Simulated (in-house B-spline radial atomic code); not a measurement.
# Mc³¹⁺: excited configurations

Aim: the energies of several excited configurations of Mc³¹⁺ above a reference configuration, each from its own self-consistent run.

The numbers are computed with in-house B-spline radial atomic code version 1 (Dirac-Hartree-Fock, average of configuration, Fermi nucleus, basis-set limit), except any that are marked as measured or tabulated.

## 1. Starting point

| Property | Result |
| --- | --- |
| element | moscovium (Z = 115) |
| charge | +31 |
| electrons | 84 |
| configuration | [Xe] 4f14 5d10 5f4 6s2 |
| Hamiltonian | Dirac-Coulomb |
| nucleus | Fermi, rms radius 6.104 fm |

The outer shells:

[Xe] 4f14 5d10 5f4 6s2
```
[Xe] core
4f [↑↓][↑↓][↑↓][↑↓][↑↓][↑↓][↑↓]
5d [↑↓][↑↓][↑↓][↑↓][↑↓]
5f [↑ ][↑ ][↑ ][↑ ][  ][  ][  ]
6s [↑↓]
```

The boxes draw the filling by Hund's rule, which heavy ions in jj coupling don't follow; these runs average over all states of the configuration.

The configuration is taken from the isoelectronic series, and need not be the lowest at this charge.

Settings, as recorded:

```ini
Z = 115
electrons = 84.0
configuration = [Xe] 4f14 5d10 5f4 6s2
hamiltonian = dirac
method = hf
spin_polarised = False
nucleus = fermi
rms_radius = 6.103572572549927
mass_number = 290
atomic_mass = 290.196235
speed_of_light = 137.035999084
```

From the earlier run of the reference: total energy -50542.507654 hartree. Levels, eight at most:

```csv
orbital,occupation,energy (eV),<r> (bohr)
5s1/2,2,-1768.05,0.4234
5p1/2,2,-1643.63,0.4281
5p3/2,4,-1363.58,0.5010
5d3/2,4,-1174.55,0.5156
5d5/2,6,-1132.57,0.5351
5f5/2,1.71429,-912.23,0.5602
5f7/2,2.28571,-901.81,0.5690
6s1/2,2,-898.22,0.7471
```

## 2. Run with [Xe] 4f13 5d10 5f4 6s2 7d1

Changes to the settings of step 1:

```diff
@@ -2,3 +2,3 @@
 electrons = 84.0
-configuration = [Xe] 4f14 5d10 5f4 6s2
+configuration = [Xe] 4f13 5d10 5f4 6s2 7d1
 hamiltonian = dirac
```

From the run's result record (rounded, not every field):

```text
{
  "status": "converged",
  "iterations": 9,
  "energy [hartree]": {"total": -50484.0255195, "kinetic": 74556.0168975, "nuclear": -139201.761645, "coulomb": 14827.5309781, "exact_exchange": -665.811749982},
  "breit [hartree]": {"gaunt": 98.48722, "retardation": -9.845086, "frequency_dependence": -2.865844},
  "qed [hartree]": {"uehling": -38.03863, "wichmann_kroll": 2.433658},
  "recoil [hartree]": 0.04432826,
  "orbitals [hartree, bohr; first row names the columns]": [
    ["name", "occ", "eps", "<r>"],
    ["1s1/2", 2.0, -7642.7912, 0.0093173],
    ["2s1/2", 2.0, -1610.7978, 0.038164],
    ["2p1/2", 2.0, -1571.8972, 0.029337],
    ["2p3/2", 4.0, -1106.9182, 0.043267],
    ["3s1/2", 2.0, -464.37855, 0.10161],
    ["3p1/2", 2.0, -445.06426, 0.093647],
    ["3p3/2", 4.0, -331.2131, 0.11831],
    ["3d3/2", 4.0, -300.90649, 0.10079],
    ["3d5/2", 6.0, -282.25975, 0.10737],
    ["4s1/2", 2.0, -160.57563, 0.2173],
    ["4p1/2", 2.0, -150.96339, 0.21248],
    ["4p3/2", 4.0, -117.51082, 0.25552],
    ["4d3/2", 4.0, -102.56082, 0.24622],
    ["4d5/2", 6.0, -97.26214, 0.2574],
    ["5s1/2", 2.0, -66.298218, 0.42071],
    ["5p1/2", 2.0, -61.712475, 0.42506],
    ["5p3/2", 4.0, -51.217861, 0.49678],
    ["4f5/2", 5.5714, -77.932122, 0.23588],
    ["4f7/2", 7.4286, -76.363826, 0.241],
    ["5d3/2", 4.0, -44.238717, 0.51008],
    ["5d5/2", 6.0, -42.654056, 0.52918],
    ["5f5/2", 1.7143, -34.512331, 0.55127],
    ["5f7/2", 2.2857, -34.112751, 0.55984],
    ["6s1/2", 2.0, -33.676468, 0.73915],
    ["7d3/2", 0.4, -16.263217, 1.4088],
    ["7d5/2", 0.6, -15.946045, 1.4379]
  ],
  "sum_r [bohr^k]": {"-1": 1211.632, "1": 23.7765, "2": 12.19983},
  "energy_minus_base [hartree]": 58.4821343
}
```

Wall time 1.4 s (1 thread, shared host).

energy_minus_base is the energy less that of the reference run.

## 3. [Xe] 4f14 5d10 5f3 6s2 10d1

Changes to the settings of step 2:

```diff
@@ -2,3 +2,3 @@
 electrons = 84.0
-configuration = [Xe] 4f13 5d10 5f4 6s2 7d1
+configuration = [Xe] 4f14 5d10 5f3 6s2 10d1
 hamiltonian = dirac
```

From the record:

```text
{
  "status": "converged",
  "iterations": 9,
  "energy [hartree]": {"total": -50516.0346181, "kinetic": 74581.3596765, "nuclear": -139307.257921, "coulomb": 14880.4269564, "exact_exchange": -670.563330447},
  "breit [hartree]": {"gaunt": 98.50731, "retardation": -9.844224, "frequency_dependence": -2.864015},
  "qed [hartree]": {"uehling": -38.03422, "wichmann_kroll": 2.433377},
  "recoil [hartree]": 0.04430935,
  "orbitals [hartree, bohr; first row names the columns]": [
    ["name", "occ", "eps", "<r>"],
    ["1s1/2", 2.0, -7641.8366, 0.0093173],
    ["2s1/2", 2.0, -1609.7683, 0.038163],
    ["2p1/2", 2.0, -1570.8884, 0.029336],
    ["2p3/2", 4.0, -1105.8747, 0.043265],
    ["3s1/2", 2.0, -463.27736, 0.10161],
    ["3p1/2", 2.0, -443.96856, 0.093655],
    ["3p3/2", 4.0, -330.14094, 0.11834],
    ["3d3/2", 4.0, -299.82998, 0.10082],
    ["3d5/2", 6.0, -281.18517, 0.10741],
    ["4s1/2", 2.0, -159.82116, 0.21768],
    ["4p1/2", 2.0, -150.20409, 0.2129],
    ["4p3/2", 4.0, -116.9312, 0.25622],
    ["4d3/2", 4.0, -101.97209, 0.24706],
    ["4d5/2", 6.0, -96.714868, 0.25833],
    ["5s1/2", 2.0, -66.205332, 0.42252],
    ["5p1/2", 2.0, -61.622014, 0.42709],
    ["5p3/2", 4.0, -51.255365, 0.4992],
    ["4f5/2", 6.0, -77.198903, 0.23724],
    ["4f7/2", 8.0, -75.647306, 0.24244],
    ["5d3/2", 4.0, -44.27492, 0.51313],
    ["5d5/2", 6.0, -42.71402, 0.53231],
    ["5f5/2", 1.2857, -34.627321, 0.55555],
    ["5f7/2", 1.7143, -34.236716, 0.5641],
    ["6s1/2", 2.0, -33.909823, 0.74142],
    ["10d3/2", 0.4, -6.8336198, 3.4359],
    ["10d5/2", 0.6, -6.7483707, 3.4804]
  ],
  "sum_r [bohr^k]": {"-1": 1212.549, "1": 25.59463, "2": 23.11047},
  "energy_minus_base [hartree]": 26.4730357
}
```

Run time: 3.6 s. Hardware: 1 thread, shared host.

Radial density 4πr²n(r) and radial functions P(r) = rR(r):

```csv
r (bohr),4πr²n,5f7/2,10d5/2
0.00147,123.0,0.0000,0.0000
0.00237,170.9,0.0000,0.0001
0.00381,208.7,0.0000,0.0006
0.00612,213.9,0.0001,0.0020
0.00984,186.6,0.0007,0.0068
0.0158,184.0,0.0037,0.0212
0.0254,229.7,0.0185,0.0579
0.0409,210.7,0.0801,0.1245
0.0657,214.6,0.2772,0.1691
0.106,213.8,0.6860,0.0395
0.170,173.0,0.9375,-0.2072
0.273,135.1,0.1265,0.0023
0.439,68.71,-1.3333,0.2490
0.706,26.33,-1.2203,-0.3462
1.13,1.244,-0.2401,0.3919
1.82,0.2010,-0.0052,-0.4552
2.93,0.06310,0.0000,0.2747
4.71,0.2296,0.0000,-0.4903
7.58,9.659e-07,0.0000,-0.0012
12.2,3.425e-08,0.0000,0.0002
```

On the record's full grid the radial density has clear maxima near r = 0.0048, 0.032, 0.083, 0.21, 1.8, 3.7 bohr.

## 4. Configuration [Xe] 4f14 5d9 5f4 6s2 6f1

Changes to the settings of step 3:

```diff
@@ -2,3 +2,3 @@
 electrons = 84.0
-configuration = [Xe] 4f14 5d10 5f3 6s2 10d1
+configuration = [Xe] 4f14 5d9 5f4 6s2 6f1
 hamiltonian = dirac
```

From the record:

```text
{
  "status": "converged",
  "iterations": 9,
  "energy [hartree]": {"total": -50520.4666138, "kinetic": 74583.4298002, "nuclear": -139366.960849, "coulomb": 14932.0732781, "exact_exchange": -669.008843238},
  "breit [hartree]": {"gaunt": 98.46986, "retardation": -9.838946, "frequency_dependence": -2.863279},
  "qed [hartree]": {"uehling": -38.03432, "wichmann_kroll": 2.433384},
  "recoil [hartree]": 0.04431226,
  "orbitals [hartree, bohr; first row names the columns]": [
    ["name", "occ", "eps", "<r>"],
    ["1s1/2", 2.0, -7641.3178, 0.0093173],
    ["2s1/2", 2.0, -1609.2049, 0.038162],
    ["2p1/2", 2.0, -1570.3404, 0.029335],
    ["2p3/2", 4.0, -1105.2969, 0.043263],
    ["3s1/2", 2.0, -462.60695, 0.10161],
    ["3p1/2", 2.0, -443.30761, 0.09365],
    ["3p3/2", 4.0, -329.46717, 0.11833],
    ["3d3/2", 4.0, -299.16678, 0.10082],
    ["3d5/2", 6.0, -280.51625, 0.10742],
    ["4s1/2", 2.0, -159.14958, 0.2177],
    ["4p1/2", 2.0, -149.53011, 0.21293],
    ["4p3/2", 4.0, -116.27259, 0.25626],
    ["4d3/2", 4.0, -101.30379, 0.24741],
    ["4d5/2", 6.0, -96.049139, 0.25873],
    ["5s1/2", 2.0, -65.543438, 0.42254],
    ["5p1/2", 2.0, -60.947326, 0.4271],
    ["5p3/2", 4.0, -50.58372, 0.49946],
    ["4f5/2", 6.0, -76.540776, 0.23729],
    ["4f7/2", 8.0, -74.990494, 0.24249],
    ["5d3/2", 3.6, -43.681631, 0.5132],
    ["5d5/2", 5.4, -42.125638, 0.53237],
    ["5f5/2", 1.7143, -33.983992, 0.5557],
    ["5f7/2", 2.2857, -33.594577, 0.56424],
    ["6s1/2", 2.0, -33.33148, 0.74328],
    ["6f5/2", 0.42857, -20.234622, 1.0251],
    ["6f7/2", 0.57143, -20.069469, 1.0348]
  ],
  "sum_r [bohr^k]": {"-1": 1213.068, "1": 23.20925, "2": 10.99429},
  "energy_minus_base [hartree]": 22.04104
}
```

It took 1.4 s on 1 thread, shared host.

## 5. Configuration [Xe] 4f13 5d10 5f4 6s2 6g1

Changes to the settings of step 4:

```diff
@@ -2,3 +2,3 @@
 electrons = 84.0
-configuration = [Xe] 4f14 5d9 5f4 6s2 6f1
+configuration = [Xe] 4f13 5d10 5f4 6s2 6g1
 hamiltonian = dirac
```

From the record:

```text
{
  "status": "converged",
  "iterations": 9,
  "energy [hartree]": {"total": -50484.5501647, "kinetic": 74555.830805, "nuclear": -139218.122023, "coulomb": 14843.5695684, "exact_exchange": -665.828515206},
  "breit [hartree]": {"gaunt": 98.47428, "retardation": -9.843107, "frequency_dependence": -2.865713},
  "qed [hartree]": {"uehling": -38.03859, "wichmann_kroll": 2.433655},
  "recoil [hartree]": 0.04432684,
  "orbitals [hartree, bohr; first row names the columns]": [
    ["name", "occ", "eps", "<r>"],
    ["1s1/2", 2.0, -7642.6486, 0.0093173],
    ["2s1/2", 2.0, -1610.6461, 0.038164],
    ["2p1/2", 2.0, -1571.7487, 0.029337],
    ["2p3/2", 4.0, -1106.7633, 0.043266],
    ["3s1/2", 2.0, -464.19406, 0.1016],
    ["3p1/2", 2.0, -444.88347, 0.093644],
    ["3p3/2", 4.0, -331.02147, 0.1183],
    ["3d3/2", 4.0, -300.72226, 0.10079],
    ["3d5/2", 6.0, -282.07248, 0.10737],
    ["4s1/2", 2.0, -160.3577, 0.21729],
    ["4p1/2", 2.0, -150.74656, 0.21248],
    ["4p3/2", 4.0, -117.29259, 0.25552],
    ["4d3/2", 4.0, -102.34369, 0.24623],
    ["4d5/2", 6.0, -97.04481, 0.25741],
    ["5s1/2", 2.0, -66.093965, 0.42086],
    ["5p1/2", 2.0, -61.509188, 0.42524],
    ["5p3/2", 4.0, -51.027861, 0.49704],
    ["4f5/2", 5.5714, -77.718783, 0.23589],
    ["4f7/2", 7.4286, -76.150066, 0.24102],
    ["5d3/2", 4.0, -44.050785, 0.51044],
    ["5d5/2", 6.0, -42.468891, 0.52958],
    ["5f5/2", 1.7143, -34.332729, 0.55186],
    ["5f7/2", 2.2857, -33.934302, 0.56046],
    ["6s1/2", 2.0, -33.517886, 0.74006],
    ["6g7/2", 0.44444, -16.620539, 1.1157],
    ["6g9/2", 0.55556, -16.584767, 1.1188]
  ],
  "sum_r [bohr^k]": {"-1": 1211.774, "1": 23.47756, "2": 11.36778},
  "energy_minus_base [hartree]": 57.9574892
}
```

Wall time 1.6 s (1 thread, shared host).

## 6. Configuration [Xe] 4f13 5d10 5f4 6s2 10d1

Changes to the settings of step 5:

```diff
@@ -2,3 +2,3 @@
 electrons = 84.0
-configuration = [Xe] 4f13 5d10 5f4 6s2 6g1
+configuration = [Xe] 4f13 5d10 5f4 6s2 10d1
 hamiltonian = dirac
```

From the record:

```text
{
  "status": "converged",
  "iterations": 9,
  "energy [hartree]": {"total": -50474.7502592, "kinetic": 74546.7652553, "nuclear": -139145.473116, "coulomb": 14789.6182466, "exact_exchange": -665.660645491},
  "breit [hartree]": {"gaunt": 98.4805, "retardation": -9.843849, "frequency_dependence": -2.865864},
  "qed [hartree]": {"uehling": -38.03904, "wichmann_kroll": 2.433682},
  "recoil [hartree]": 0.04431814,
  "orbitals [hartree, bohr; first row names the columns]": [
    ["name", "occ", "eps", "<r>"],
    ["1s1/2", 2.0, -7643.2837, 0.0093173],
    ["2s1/2", 2.0, -1611.2887, 0.038164],
    ["2p1/2", 2.0, -1572.3889, 0.029337],
    ["2p3/2", 4.0, -1107.4076, 0.043267],
    ["3s1/2", 2.0, -464.85582, 0.1016],
    ["3p1/2", 2.0, -445.54289, 0.093646],
    ["3p3/2", 4.0, -331.6874, 0.1183],
    ["3d3/2", 4.0, -301.38363, 0.10079],
    ["3d5/2", 6.0, -282.73567, 0.10737],
    ["4s1/2", 2.0, -161.03609, 0.21728],
    ["4p1/2", 2.0, -151.42407, 0.21247],
    ["4p3/2", 4.0, -117.96672, 0.25549],
    ["4d3/2", 4.0, -103.01701, 0.2462],
    ["4d5/2", 6.0, -97.716998, 0.25737],
    ["5s1/2", 2.0, -66.732905, 0.42061],
    ["5p1/2", 2.0, -62.14611, 0.42496],
    ["5p3/2", 4.0, -51.643541, 0.49657],
    ["4f5/2", 5.5714, -78.390358, 0.23584],
    ["4f7/2", 7.4286, -76.821457, 0.24096],
    ["5d3/2", 4.0, -44.661685, 0.50981],
    ["5d5/2", 6.0, -43.074721, 0.52887],
    ["5f5/2", 1.7143, -34.93177, 0.5507],
    ["5f7/2", 2.2857, -34.53114, 0.55925],
    ["6s1/2", 2.0, -34.065803, 0.7384],
    ["10d3/2", 0.4, -6.8477054, 3.4288],
    ["10d5/2", 0.6, -6.7622009, 3.4732]
  ],
  "sum_r [bohr^k]": {"-1": 1211.142, "1": 25.79681, "2": 23.23375},
  "energy_minus_base [hartree]": 67.7573946
}
```

It took 3.7 s on 1 thread, shared host.

## 7. Energies above the reference

| net move | configuration | energy above the reference (eV) | largest <r> (bohr) |
| --- | --- | --- | --- |
| 5d → 6f | [Xe] 4f14 5d9 5f4 6s2 6f1 | 599.77 | 1.03 |
| 5f → 10d | [Xe] 4f14 5d10 5f3 6s2 10d1 | 720.37 | 3.48 |
| 4f → 6g | [Xe] 4f13 5d10 5f4 6s2 6g1 | 1577.10 | 1.12 |
| 4f → 7d | [Xe] 4f13 5d10 5f4 6s2 7d1 | 1591.38 | 1.44 |
| 4f → 10d | [Xe] 4f13 5d10 5f4 6s2 10d1 | 1843.77 | 3.47 |

Quantum defects of the promoted electron, δ = n − ζ/√(−2ε) with ζ = 32 and ε its orbital energy in hartree:

| promotion | δ |
| --- | --- |
| 5f → 10d | 1.312 |
| 4f → 7d | 1.356 |
| 4f → 10d | 1.320 |

**Reading.** The lowest of them is 5d → 6f at 599.77 eV and the highest 4f → 10d at 1843.77 eV. 3 of them lie more than 2 % above the ionisation threshold that Koopmans' theorem gives (898.22 eV), where such states can decay by emitting an electron. Two partly filled shells share a symmetry and can mix in the average, which may lower the energy, for: 5d → 6f; 4f → 6g; 4f → 7d; 4f → 10d. These are averages over configurations, without correlation, not spectroscopic levels.
